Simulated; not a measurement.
# LuTe3: the cost of one run

Method: DFT PBE, scalar-relativistic, plane waves, PAW.

## 1. The system as given

The structure is hexagonal, space group P6/mmm (No. 191). Conventional cell: a = 6.223 Å, b = 6.223 Å, c = 3.655 Å, α = 90.00°, β = 90.00°, γ = 120.00°. Lu (site symmetry 6/mmm) is surrounded by 12 Te at 3.61 Å and 2 Lu at 3.65 Å. Te (site symmetry mmm) has 6 Te at 3.11 to 3.65 Å and 4 Lu at 3.61 Å as nearest neighbours.

Structure file:

```cif
data_structure
_symmetry_space_group_name_H-M 'P6/mmm'
_symmetry_Int_Tables_number 191
_cell_length_a 6.2231
_cell_length_b 6.2231
_cell_length_c 3.6546
_cell_angle_alpha 90.000
_cell_angle_beta 90.000
_cell_angle_gamma 120.000
_cell_volume 122.57
loop_
_atom_site_label
_atom_site_type_symbol
_atom_site_symmetry_multiplicity
_atom_site_Wyckoff_symbol
_atom_site_fract_x
_atom_site_fract_y
_atom_site_fract_z
_atom_site_occupancy
Lu1 Lu 1 b 0.00000 0.00000 0.50000 1
Te1 Te 3 f 0.50000 0.00000 0.00000 1
```

The cell was relaxed beforehand at this level, from a generated guess; it is a trial structure. At a tolerance of 0.05 Å it has space group P6/mmm (No. 191); it has 30.64 Å³/atom, an uncorrected energy of -0.08 eV/atom over the elements.

## 2. Static run: bands, density of states and charges

input.yaml reads:

```yaml
crystal:
  lattice:
    - [6.2231272978, 0.0, 0.0]
    - [-3.1115636489, 5.3893863309, 0.0]
    - [0.0, 0.0, 3.6545781474]
  atoms:
    - { symbol: Lu, position: [0.0, 0.0, 0.5] }
    - { symbol: Te, position: [0.5, 0.0, 0.0] }
    - { symbol: Te, position: [0.0, 0.5, 0.0] }
    - { symbol: Te, position: [0.5, 0.5, 0.0] }
basis:
  ecutwfc: 420
kpoints:
  mp_grid: { grid: [12, 12, 14] }
  band_path:
    path:
      - [[0.0, 0.0, 0.0], [0.5, 0.0, 0.0], [0.33333333, 0.33333333, 0.0], [0.0, 0.0, 0.0], [0.0, 0.0, 0.5], [0.5, 0.0, 0.5], [0.33333333, 0.33333333, 0.5], [0.0, 0.0, 0.5]]
      - [[0.5, 0.0, 0.5], [0.5, 0.0, 0.0]]
      - [[0.33333333, 0.33333333, 0.5], [0.33333333, 0.33333333, 0.0]]
    npoints: 14
hamiltonian:
  xc: pbe
scf:
  occupations: { method: gaussian, width: 0.1 }
  n_extra_bands: 10
output:
  forces: true
  stress: true
  eigenvalues: true
  populations: true
  dos: { projected: true, de: 0.02, nscf_kmesh: { grid: [15, 15, 17] } }
  bader: true
  write_density: true
  write_potential: true
  elf: true
  volumetric_format: npy
```

Started as:

```bash
dft run input.yaml --threads 1 --pin off --max-ram 2560MiB --backend cpu --events-out ev --progress --plain --runs-dir out
```

**Question.** How long does this run take on 1 thread of Intel Xeon 6975P-C (Granite Rapids), shared host, and how much memory does it need?

About 87 s, with a peak of 1.1 GiB.
